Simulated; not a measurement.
**Iron, simple cubic: r²SCAN0 after r²SCAN**

How do the levels and moments change when part of the exchange is made exact, and what does it cost? The cell comes from an earlier r²SCAN relaxation. Exact exchange is dear, so the k-mesh is coarse, and r²SCAN is run on the same mesh for comparison.

Method: DFT, plane waves (500 eV) with PBE-made PAW files, scalar-relativistic; functionals as named at each step.

**1. Starting point**

Symmetry: Pm-3m, No. 221, cubic system. The conventional cell has a = 2.412 Å, b = 2.412 Å, c = 2.412 Å, α = 90.00°, β = 90.00°, γ = 90.00°. Around Fe (site symmetry m-3m) lie 6 Fe at 2.41 Å.

Structure file:

```
Fe
1.0
     2.41231    0.00000    0.00000
     0.00000    2.41231    0.00000
     0.00000    0.00000    2.41231
Fe
1
Cartesian
  0.0000 0.0000 0.0000
```

The atoms start with moments of +2.93 μB.

**2. r²SCAN on the coarse mesh**

The run with r²SCAN.

input.yaml reads:

```yaml
crystal:
  lattice:
    - [2.4123062233, 0.0, 0.0]
    - [0.0, 2.4123062233, 0.0]
    - [0.0, 0.0, 2.4123062233]
  atoms:
    - { symbol: Fe, position: [0.0, 0.0, 0.0], spin: 2.926 }
hamiltonian:
  xc: r2scan
  pseudopotentials:
    kind: paw
    paw:
      Fe: "pseudopotentials/Fe.paw"
basis:
  ecutwfc: 500
  fft_grid_basis: typed
kpoints:
  mp_grid: { grid: [7, 7, 7], shift: [0, 0, 0] }
magnetization:
  spin_polarized: true
scf:
  occupations: { method: fermi_dirac, width: 0.1 }
```

Run with:

```
$ dft run input.yaml --threads 4 --pin off --max-ram 8192MiB --backend cpu --events-out ev --progress --plain --runs-dir out
```

The log of the run, cut to the lines that bear on the results:

```text
Warning: RAYON_NUM_THREADS=4 ignored (pool sized by the plan → 4); use --threads N
[...]
Pseudopotentials: kind: paw
Pseudopotential: Fe, paw, valence charge 16, recommended cutoff 500 eV (meta_gga), <dir>
Functional definition: r2SCAN
[...]
Crystal: 1 atoms, lattice volume = 14.038 Å³
Basis set: ecut = 500 eV, 365 PW (Γ), exchange–correlation on 72×72×72 points (64 copies of the dense FFT grid, shifted against one another)
Bands: 14, of which v1, the nominal top of the filled ones, is band 8 counted from 1 (7 counted from 0)
Symmetry: 48 space group operations
Space group: Pm-3m (ITA 221), of the structure as read, at distance tolerance 2.4e-5 Å
Magnetic group: BNS 221.92 (UNI 1594), of the structure as read, at distance tolerance 2.4e-5 Å
k-points: 20 of 343
[...]
Starting moments: Σ|m| = 2.926 μB on 1 of 1 site
[...]
SCF iter   1: F=—  HF=-4484.393948 eV  |F-HF|=—  |Δ(HF+E_count)|=         —  Δρ=6.99e-2 (↑1.91e-2 ↓6.99e-2)  dr2=2.28e-1  dr2_τ=4.61e-3  dr2_m=2.48e-1  M=2.949 μB ∫|m|=3.001 μB  β_m=1.00  ethr=1.65e-3  ⟨swp⟩=2.6  Hψ=3921  notcnv=0
[...]
SCF iter  14: F=-4485.115120 eV  HF=-4485.115120 eV  |F-HF|=2.92e-8  |Δ(HF+E_count)|=   8.02e-9  Δρ=4.97e-6 (↑1.23e-6 ↓4.97e-6)  dr2=1.96e-9  dr2_τ=3.68e-11  dr2_m=1.07e-9  M=2.886 μB ∫|m|=3.048 μB  ethr=8.41e-12  ⟨swp⟩=1.0  Hψ=1593  notcnv=0
[...]
this state was not tested for a lower state beside it, because the mixer in use, unlike msr1, does not test its closes by its own steps (another_mixer; see scf.mixing.algorithm and scf.lower_state_search)
SCF converged after 14 iterations
Magnetization: 2.8865 μB (9.4432 up, 6.5568 down)
Absolute magnetization: 3.0477 μB (∫|ρ↑−ρ↓|, with the PAW one-centre terms)
Spin contamination: 0.0806 ħ² per cell (⟨S²⟩ above its minimum at these occupations)
Per-site moments (μB) at R_I (Å): [(2.917764484897368, 0.99507631711125)]
Free energy (F): -4485.115120 eV
[...]
E sigma→0 (E₀):  -4485.097771 eV
Entropy (-TS):   -0.034699 eV (-34.699 meV/atom)
Fermi energy:    14.665353 eV
[...]
```

It took 1.3 s on 4 threads of Arm Neoverse V1, shared host; peak memory 0.27 GiB.

**3. r²SCAN0 on the coarse mesh**

The run with r²SCAN0.

Changes to input.yaml since step 2:

```diff
@@ -8,3 +8,3 @@
 hamiltonian:
-  xc: r2scan
+  xc: r2scan0
   pseudopotentials:
@@ -22 +22,6 @@
   occupations: { method: fermi_dirac, width: 0.1 }
+output:
+  write_density: true
+  write_potential: true
+  elf: true
+  volumetric_format: npy
```

Run with:

```
$ dft run input.yaml --threads 4 --pin off --max-ram 8192MiB --backend cpu --events-out ev --progress --plain --runs-dir out
```

The log of the run:

```text
Warning: RAYON_NUM_THREADS=4 ignored (pool sized by the plan → 4); use --threads N
Engine: dft, aarch64-unknown-linux-gnu
[... 2 set-up lines as earlier in the session ...]
Functional definition: r2SCAN0
  parameter a = 0.25
  parameter k0 = 0.174
  parameter k1 = 0.065
  parameter a1 = 4.9479
  exchange = (1 - a)*r2scan_x(k0 = k0, k1 = k1, a1 = a1) + a*exact_x
  correlation = r2scan_c
Crystal: 1 atoms, lattice volume = 14.038 Å³
Basis set: ecut = 500 eV, 365 PW (Γ), exchange–correlation on 72×72×72 points (64 copies of the dense FFT grid, shifted against one another)
Bands: 14, of which v1, the nominal top of the filled ones, is band 8 counted from 1 (7 counted from 0)
[... 2 set-up lines as earlier in the session ...]
Magnetic group: BNS 221.92 (UNI 1594), of the structure as read, at distance tolerance 2.4e-5 Å
k-points: 20 of 343
Non-local potential: Fe, projectors of the file, l = 0: 3, l = 1: 2, l = 2: 3, l = 3: 1
PAW form: soft (Blöchl's): semilocal exchange-correlation on the pseudo side does not see the compensation charge
PAW frozen core: Fe, regenerated for the run's functional, and the local potential with it (the file was generated under x = pbe(κ = 0.804, μ = 0.2195149727645171), c = pbe(β = 0.06672455060314922))
PAW one-centre angular grid: Fe, 590 points (default); XC on 160 Gauss nodes
Initial density: superposition of atomic densities (chi_scale 0.1, normalization cell)
Starting moments: Σ|m| = 2.926 μB on 1 of 1 site
Initial wavefunctions: pseudopotential atomic-orbital guess
Functional: x = r2scan, c = r2scan; τ floored in thin density (d = 2e-4 eV/Å³), warm-up for x = 0.75 r2scan + 0.25 exact, c = r2scan; τ floored in thin density (d = 2e-4 eV/Å³)
iter 1 solved again at ethr=2.77e-4 eV; its pass at ethr=1.00e-1 eV (dr2=4.44e-2 eV) is discarded
SCF iter   1: F=—  HF=-4484.500952 eV  |F-HF|=—  |Δ(HF+E_count)|=         —  Δρ=3.71e-2 (↑3.35e-2 ↓3.71e-2)  dr2=4.56e-2  dr2_τ=1.61e-2  dr2_m=1.36e-1  M=2.895 μB ∫|m|=2.909 μB  β_m=1.00  ethr=2.77e-4  ⟨swp⟩=4.5  Hψ=3541  notcnv=0
preconditioner: auto → none  [metal: Δε(μ)=0.138 eV  Ē_g=14.122 eV  σ=0.100 eV  W_gap=0.33  n_scr=6 (ndim 8)  ℏωp=28.0 eV  f_vac=0.000  D(μ)=0.48/eV (n_scr^D=0)  sad-step TF]
SCF iter   2: F=—  HF=-4484.712117 eV  |F-HF|=—  |Δ(HF+E_count)|=   2.11e-1  Δρ=1.79e-2 (↑1.36e-2 ↓1.79e-2)  dr2=2.33e-2  dr2_τ=7.19e-4  dr2_m=1.17e-2  M=2.866 μB ∫|m|=2.964 μB  β_m=1.00  ethr=2.77e-4  ⟨swp⟩=3.5  Hψ=1651  notcnv=0
SCF iter   3: F=—  HF=-4484.860864 eV  |F-HF|=—  |Δ(HF+E_count)|=   1.49e-1  Δρ=8.42e-3 (↑6.09e-3 ↓8.42e-3)  dr2=5.78e-3  dr2_τ=8.84e-5  dr2_m=1.64e-3  M=2.864 μB ∫|m|=2.998 μB  β_m=1.00  ethr=1.46e-4  ⟨swp⟩=3.0  Hψ=1299  notcnv=0
SCF iter   4: F=—  HF=-4484.971580 eV  |F-HF|=—  |Δ(HF+E_count)|=   1.11e-1  Δρ=3.56e-3 (↑3.56e-3 ↓2.15e-3)  dr2=5.83e-4  dr2_τ=3.89e-5  dr2_m=7.84e-4  M=2.867 μB ∫|m|=3.015 μB  β_m=1.00  ethr=3.62e-5  ⟨swp⟩=3.4  Hψ=1383  notcnv=0
SCF iter   5: F=—  HF=-4485.034765 eV  |F-HF|=—  |Δ(HF+E_count)|=   6.32e-2  Δρ=2.01e-3 (↑2.01e-3 ↓1.34e-3)  dr2=1.34e-4  dr2_τ=2.19e-5  dr2_m=2.12e-4  M=2.870 μB ∫|m|=3.024 μB  β_m=1.00  ethr=3.64e-6  ⟨swp⟩=3.6  Hψ=1254  notcnv=0
SCF iter   6: F=—  HF=-4485.070999 eV  |F-HF|=—  |Δ(HF+E_count)|=   3.62e-2  Δρ=1.06e-3 (↑5.97e-4 ↓1.06e-3)  dr2=7.60e-5  dr2_τ=6.44e-6  dr2_m=6.96e-5  M=2.873 μB ∫|m|=3.030 μB  β_m=1.00  ethr=8.40e-7  ⟨swp⟩=4.1  Hψ=1513  notcnv=0
SCF iter   7: F=—  HF=-4485.091207 eV  |F-HF|=—  |Δ(HF+E_count)|=   2.02e-2  Δρ=8.85e-4 (↑2.93e-4 ↓8.85e-4)  dr2=4.90e-5  dr2_τ=2.10e-6  dr2_m=3.09e-5  M=2.876 μB ∫|m|=3.034 μB  β_m=0.30  ethr=4.75e-7  ⟨swp⟩=4.2  Hψ=1398  notcnv=0
Mixer restart at iter 7: flushing history
spin-set hold released at iteration 7 (site moments contracting): the magnetisation degrees of freedom join the quasi-Newton model from the next iteration; the mixer history was flushed
SCF iter   8: F=—  HF=-4485.102745 eV  |F-HF|=—  |Δ(HF+E_count)|=   1.15e-2  Δρ=9.79e-4 (↑5.40e-4 ↓9.79e-4)  dr2=2.48e-5  dr2_τ=1.79e-6  dr2_m=6.17e-5  M=2.878 μB ∫|m|=3.037 μB  β_m=0.65  ethr=3.06e-7  ⟨swp⟩=4.0  Hψ=1333  notcnv=0
[... 7 lines left out ...]
SCF 1 converged in 14 iterations: F = -4485.115243 eV  dr2 = 8.36e-12
Initial density: handed on by an earlier stage of this run
Starting moments: Σ|m| = 2.926 μB on 1 of 1 site; this step starts from the density that it was given
Initial wavefunctions: those handed on with the density
Functional: x = 0.75 r2scan + 0.25 exact, c = r2scan; τ floored in thin density (d = 2e-4 eV/Å³)
Frozen-core exchange: fock
[... 2 lines left out ...]
preconditioner: auto → none  [metal: Δε(μ)=0.183 eV  Ē_g=17.273 eV  σ=0.100 eV  W_gap=0.42  n_scr=6 (ndim 8)  ℏωp=28.0 eV  f_vac=0.000  D(μ)=0.60/eV (n_scr^D=6)]
[... 5 lines left out ...]
SCF 2 converged in 6 iterations: F = -4482.874047 eV  dr2 = 2.09e-8
hybrid outer 1: dexx = +7.683e-2 eV, tail = 9.84e-2 eV
Frozen-core exchange: fock
[... 1 line left out ...]
preconditioner: auto → none  [metal: Δε(μ)=0.144 eV  Ē_g=17.480 eV  σ=0.100 eV  W_gap=0.34  n_scr=6 (ndim 8)  ℏωp=28.0 eV  f_vac=0.000  D(μ)=0.64/eV (n_scr^D=6)]
[... 5 lines left out ...]
SCF 3 converged in 5 iterations: F = -4482.979467 eV  dr2 = 1.61e-9
hybrid outer 2: dexx = +2.077e-2 eV, tail = 3.32e-2 eV, magnetization grown 1.0163 times (not accepted), Δε = 6.45e-1 eV (about 6.45e-1 eV left of the loop's levels)
Frozen-core exchange: fock
[... 1 line left out ...]
preconditioner: auto → none  [metal: Δε(μ)=0.212 eV  Ē_g=17.565 eV  σ=0.100 eV  W_gap=0.47  n_scr=6 (ndim 8)  ℏωp=28.0 eV  f_vac=0.000  D(μ)=0.45/eV (n_scr^D=0)]
[... 4 lines left out ...]
SCF 4 converged in 4 iterations: F = -4483.008744 eV  dr2 = 1.66e-9
hybrid outer 3: dexx = +3.884e-3 eV, tail = 4.79e-3 eV, magnetization grown 1.0030 times (not accepted), Δε = 3.87e-1 eV (about 2.80e-1 eV left of the loop's levels)
Frozen-core exchange: fock
[... 1 line left out ...]
preconditioner: auto → none  [insulator: Δε(μ)=0.317 eV  Ē_g=17.579 eV  σ=0.100 eV  W_gap=0.66  n_scr=6 (ndim 8)  ℏωp=28.0 eV  f_vac=0.000  D(μ)=0.37/eV (n_scr^D=0)]
[... 4 lines left out ...]
SCF 5 converged in 4 iterations: F = -4483.014408 eV  dr2 = 1.26e-9
hybrid outer 4: dexx = +1.242e-3 eV, tail = 2.29e-3 eV, Δε = 1.75e-1 eV (about 1.86e-1 eV left of the loop's levels)
Frozen-core exchange: fock
[... 1 line left out ...]
preconditioner: auto → none  [metal: Δε(μ)=0.185 eV  Ē_g=17.582 eV  σ=0.100 eV  W_gap=0.41  n_scr=6 (ndim 8)  ℏωp=28.0 eV  f_vac=0.000  D(μ)=0.38/eV (n_scr^D=0)]
[... 4 lines left out ...]
SCF 6 converged in 4 iterations: F = -4483.016721 eV  dr2 = 5.42e-10
hybrid outer 5: dexx = +1.286e-3 eV, tail = inf eV, first dr2_mag = 2.66e-5 eV (risen), Δε = 1.22e-1 eV (about 2.45e-1 eV left of the loop's levels)
Frozen-core exchange: fock
[... 1 line left out ...]
preconditioner: auto → none  [insulator: Δε(μ)=0.390 eV  Ē_g=17.566 eV  σ=0.100 eV  W_gap=0.66  n_scr=6 (ndim 8)  ℏωp=28.0 eV  f_vac=0.000  D(μ)=0.41/eV (n_scr^D=0)]
[... 4 lines left out ...]
SCF 7 converged in 4 iterations: F = -4483.020005 eV  dr2 = 3.57e-9
hybrid outer 6: dexx = +3.183e-3 eV, tail = inf eV, first dr2_mag = 6.28e-5 eV (risen), Δε = 1.86e-1 eV (about 6.39e-1 eV left of the loop's levels)
Frozen-core exchange: fock
[... 1 line left out ...]
preconditioner: auto → none  [insulator: Δε(μ)=0.311 eV  Ē_g=17.571 eV  σ=0.100 eV  W_gap=0.56  n_scr=6 (ndim 8)  ℏωp=28.0 eV  f_vac=0.000  D(μ)=0.37/eV (n_scr^D=0)]
[... 3 lines left out ...]
SCF 8 stopped early in 3 iterations: F = -4483.026796 eV  dr2 = 3.36e-5
hybrid outer 7: dexx = +1.332e-3 eV, tail = inf eV, Δε = 4.34e-1 eV (about 8.61e1 eV left of the loop's levels)
Frozen-core exchange: fock
[... 1 line left out ...]
preconditioner: auto → none  [metal: Δε(μ)=0.200 eV  Ē_g=17.572 eV  σ=0.100 eV  W_gap=0.43  n_scr=6 (ndim 8)  ℏωp=28.0 eV  f_vac=0.000  D(μ)=0.40/eV (n_scr^D=0)]
[... 8 lines left out ...]
SCF iter   9: F=—  HF=-4483.027680 eV  |F-HF|=—  |Δ(HF+E_count)|=   2.59e-6  Δρ=1.18e-3 (↑9.31e-4 ↓1.18e-3)  dr2=1.82e-4  dr2_τ=3.16e-6  dr2_m=1.36e-4  M=3.006 μB ∫|m|=3.287 μB  β_m=0.52  ethr=3.46e-10  ⟨swp⟩=5.0  Hψ=2141  notcnv=0
SCF iter  10: F=—  HF=-4483.027727 eV  |F-HF|=—  |Δ(HF+E_count)|=   4.69e-5  Δρ=3.39e-4 (↑2.72e-4 ↓3.39e-4)  dr2=1.87e-4  dr2_τ=3.69e-7  dr2_m=1.16e-5  M=3.006 μB ∫|m|=3.287 μB  β_m=0.70  ethr=3.46e-10  ⟨swp⟩=4.7  Hψ=1987  notcnv=0
SCF iter  11: F=—  HF=-4483.028177 eV  |F-HF|=—  |Δ(HF+E_count)|=   4.50e-4  Δρ=6.87e-4 (↑3.74e-4 ↓6.87e-4)  dr2=2.87e-5  dr2_τ=8.19e-7  dr2_m=3.26e-5  M=2.998 μB ∫|m|=3.284 μB  β_m=0.70  ethr=3.46e-10  ⟨swp⟩=5.0  Hψ=1905  notcnv=0
SCF iter  12: F=—  HF=-4483.028184 eV  |F-HF|=—  |Δ(HF+E_count)|=   6.46e-6  Δρ=2.40e-5 (↑2.40e-5 ↓2.35e-5)  dr2=9.94e-6  dr2_τ=1.34e-9  dr2_m=6.46e-8  M=2.998 μB ∫|m|=3.284 μB  β_m=0.85  ethr=3.46e-10  ⟨swp⟩=4.8  Hψ=2019  notcnv=0
SCF iter  13: F=—  HF=-4483.028205 eV  |F-HF|=—  |Δ(HF+E_count)|=   2.14e-5  Δρ=6.87e-5 (↑2.74e-5 ↓6.87e-5)  dr2=4.34e-7  dr2_τ=5.38e-9  dr2_m=2.43e-7  M=2.998 μB ∫|m|=3.285 μB  β_m=0.85  ethr=1.75e-10  ⟨swp⟩=4.2  Hψ=1571  notcnv=0
SCF iter  14: F=—  HF=-4483.028205 eV  |F-HF|=—  |Δ(HF+E_count)|=   1.25e-8  Δρ=2.25e-6 (↑1.34e-6 ↓2.25e-6)  dr2=1.08e-7  dr2_τ=9.75e-12  dr2_m=1.78e-10  M=2.998 μB ∫|m|=3.285 μB  β_m=0.93  ethr=1.75e-10  ⟨swp⟩=4.0  Hψ=1343  notcnv=0
Mixer restart at iter 14: flushing history
SCF iter  15: F=-4483.028205 eV  HF=-4483.028205 eV  |F-HF|=1.36e-9  |Δ(HF+E_count)|=   2.07e-7  Δρ=8.55e-6 (↑3.23e-6 ↓8.55e-6)  dr2=9.51e-9  dr2_τ=5.25e-11  dr2_m=3.81e-9  M=2.998 μB ∫|m|=3.285 μB  ethr=4.00e-12  ⟨swp⟩=4.6  Hψ=1626  notcnv=0
SCF 9 converged in 15 iterations: F = -4483.028205 eV  dr2 = 9.51e-9
hybrid outer 8: dexx = +5.537e-3 eV, tail = 9.26e-4 eV, Δε = 4.85e-1 eV (about 8.19e-1 eV left of the loop's levels)
Frozen-core exchange: fock
SCF iter   1: F=—  HF=-4483.028265 eV  |F-HF|=—  |Δ(HF+E_count)|=         —  Δρ=9.96e-6 (↑4.28e-6 ↓9.96e-6)  dr2=1.54e-8  dr2_τ=1.12e-9  dr2_m=2.63e-9  M=2.998 μB ∫|m|=3.285 μB  β_m=0.30  ethr=4.66e-8  ⟨swp⟩=2.7  Hψ=1180  notcnv=0
preconditioner: auto → none  [insulator: Δε(μ)=0.368 eV  Ē_g=17.612 eV  σ=0.100 eV  W_gap=0.51  n_scr=6 (ndim 8)  ℏωp=28.0 eV  f_vac=0.000  D(μ)=0.39/eV (n_scr^D=0)]
SCF iter   2: F=-4483.028265 eV  HF=-4483.028265 eV  |F-HF|=3.78e-9  |Δ(HF+E_count)|=   6.38e-8  Δρ=5.73e-6 (↑2.79e-6 ↓5.73e-6)  dr2=3.40e-9  dr2_τ=2.15e-10  dr2_m=1.05e-9  M=2.998 μB ∫|m|=3.285 μB  ethr=7.28e-11  ⟨swp⟩=4.5  Hψ=1587  notcnv=0
SCF 10 converged in 2 iterations: F = -4483.028265 eV  dr2 = 3.40e-9
hybrid outer 9: dexx = +3.629e-8 eV, tail = 3.20e-8 eV, Δε = 6.09e-3 eV (about 3.21e-3 eV left of the loop's levels)
this state was not tested for a lower state beside it, because the functional holds exact exchange (a hybrid, or Hartree-Fock), whose exchange loop this test does not read (fock_operator); the stability check (scf.self_checks: high) cannot read this state: a pseudopotential is PAW: the check reads norm-conserving sets alone
hybrid SCF converged: 9 outer / 47 inner (+14 warm-up), last move |dexx| = 3.63e-8 eV, tail = 3.20e-8 eV
Magnetization: 2.9983 μB (9.4991 up, 6.5009 down)
Absolute magnetization: 3.2851 μB (∫|ρ↑−ρ↓|, with the PAW one-centre terms)
Spin contamination: 0.1612 ħ² per cell (⟨S²⟩ above its minimum at these occupations)
Per-site moments (μB) at R_I (Å): [(3.1095955378700446, 0.99507631711125)]
Free energy (F): -4483.028265 eV
Frozen-core exchange: fock
Harris-Foulkes:  -4483.028265 eV  (|F-HF|=3.78e-9)
Internal energy: -4483.016629 eV  (E = F + TS)
E sigma→0 (E₀):  -4483.022447 eV
Entropy (-TS):   -0.011636 eV (-11.636 meV/atom)
Fermi energy:    14.731078 eV
--- Per-component energies (eV) ---
  E_band       = -344.545676
  E_kinetic    = 347.649489
  E_local      = -2407.555292  (includes V_loc(G=0)·N_el)
  E_nonlocal   = 230.325169
  E_hartree    = 1009.168820
  E_xc         = -86.278409
  E_vxc        = -126.185300  (∫ρ·V_xc dr)
  E_exx        = -81.692095  (= α·E_x^exact, valence–valence)
  E_paw        = -1326.356752  (= ΣΔE_a)
  E_vpaw       = -252.130229  (= ΣTr[D̂ρ^β])
  E_aug_tail   = 0.000289  (compensation charges beyond the density's cutoff)
  E_vtau       = 8.394739  (kinetic-family band-sum trace: ∫τ·v_τ [+ j·A + Jᵃ·Aᵃ] dr)
  E_ewald      = -2167.874837
  E_core_change = -0.403011  (= ΣΔE_core)
  E_smearing   = -0.011636  (= −TS)
  E_closure    = -0.000000  (closes the sum)
  Σ components = -4483.028265   (vs F -4483.028265, Δ=0.00e0)
--- Band table (eV; the first three rows and the last of 40) ---
  k-point 0 ↑: bands = ["-83.3202", "-46.7955", "-46.7955", "-46.7955", "5.1175", "7.6271", "7.6271", "10.3592", "10.3592", "10.3592", "34.1514", "34.1514"]
  k-point 1 ↑: bands = ["-83.3117", "-46.8646", "-46.7902", "-46.7902", "5.7599", "7.7096", "7.9834", "10.1398", "10.1398", "10.3775", "29.5161", "34.9509"]
  k-point 2 ↑: bands = ["-83.2927", "-47.0193", "-46.7786", "-46.7786", "7.1553", "7.8992", "9.2956", "9.6726", "9.6726", "10.4191", "23.8708", "37.1487"]
  k-point 19 ↓: bands = ["-77.6603", "-41.2274", "-41.2231", "-41.2231", "14.2844", "15.4772", "15.4772", "18.3952", "18.3952", "25.3966", "28.0066", "28.1162"]
  guard bands above this table: 2 of the run's 14 bands. The solve was not asked for them (output.publish_guard_bands: true or output.eigenvalues: true publishes all)
```

Wall time 20 s (4 threads of Arm Neoverse V1, shared host); peak memory 0.82 GiB.

Density in a lattice plane of the grid's cell (edges 2.41 and 2.41 Å, at 0.000 of the third edge), which holds Fe. It is the smooth density of the valence electrons, not physical close to the nuclei.

Values in e/Å³, 12 rows by 12 columns:
```
27.27 20.80 10.33  3.77  1.12  0.48  0.39  0.48  1.12  3.77 10.33 20.80
13.41 10.33  5.25  1.96  0.67  0.37  0.32  0.37  0.67  1.96  5.25 10.33
 4.83  3.77  1.96  0.79  0.39  0.28  0.25  0.28  0.39  0.79  1.96  3.77
 1.39  1.12  0.67  0.39  0.27  0.22  0.20  0.22  0.27  0.39  0.67  1.12
 0.54  0.48  0.37  0.28  0.22  0.19  0.18  0.19  0.22  0.28  0.37  0.48
 0.42  0.39  0.32  0.25  0.20  0.18  0.17  0.18  0.20  0.25  0.32  0.39
 0.54  0.48  0.37  0.28  0.22  0.19  0.18  0.19  0.22  0.28  0.37  0.48
 1.39  1.12  0.67  0.39  0.27  0.22  0.20  0.22  0.27  0.39  0.67  1.12
 4.83  3.77  1.96  0.79  0.39  0.28  0.25  0.28  0.39  0.79  1.96  3.77
13.41 10.33  5.25  1.96  0.67  0.37  0.32  0.37  0.67  1.96  5.25 10.33
27.27 20.80 10.33  3.77  1.12  0.48  0.39  0.48  1.12  3.77 10.33 20.80
35.88 27.27 13.41  4.83  1.39  0.54  0.42  0.54  1.39  4.83 13.41 27.27
```
Columns run along the first of these edges and rows up along the second, over one cell in 12 and 12 even steps from the bottom left corner. Atoms in the plane (fractional): Fe at (0.00, 0.00).

Spin density (up less down) in a lattice plane of the grid's cell (edges 2.41 and 2.41 Å, at 0.000 of the third edge), which holds Fe.

Ten even steps from ' ' (-0.03 e/Å³) to '@' (8.48 e/Å³):
```
%%##**==::..                          ..::==**##
**++==--::..                          ..::--==++
------::....                          ....::----
..........                              ........
                                                
                                                
                                                
                                                
                                                
                                                
                                                
                                                
                                                
                                                
                                                
..........                              ........
------::....                          ....::----
**++==--::..                          ..::--==++
%%##**==::..                          ..::==**##
@@%%##==::..                          ..::==##%%
```
Columns run along the first of these edges and rows up along the second, over one cell in 24 and 20 even steps from the bottom left corner. Atoms in the plane (fractional): Fe at (0.00, 0.00).

**4. Side by side**

| functional | gap on the mesh | Fermi energy (eV) | magnetic state | SCF cycles | exchange loops | CPU time |
| --- | --- | --- | --- | --- | --- | --- |
| r²SCAN | none (levels filled in part) | 14.665 | ferromagnetic, up to 2.92 μB per atom | 14 | - | 3.6 s |
| r²SCAN0 | none (levels filled in part) | 14.731 | ferromagnetic, up to 3.11 μB per atom | 61 | 9 | 72 s |

**5. Outcome**

| quantity | value |
| --- | --- |
| r²SCAN: gap | none (levels filled in part) |
| r²SCAN: magnetic state | ferromagnetic, up to 2.92 μB per atom |
| r²SCAN0: gap | none (levels filled in part) |
| r²SCAN0: magnetic state | ferromagnetic, up to 3.11 μB per atom |
| r²SCAN0: SCF cycles, exchange loops | 61, 9 |
| r²SCAN0: CPU time over that of r²SCAN | 20 |

**Reading.** Both r²SCAN and r²SCAN0 leave levels filled in part. The largest moment goes from 2.92 to 3.11 μB; exact exchange favours larger moments in itinerant magnets. The hybrid took 20 times as much CPU time as r²SCAN on the same settings. r²SCAN0 needed 9 outer loops of the exchange operator. Absolute energies differ from functional to functional, by eV per atom at times, and say nothing by themselves.
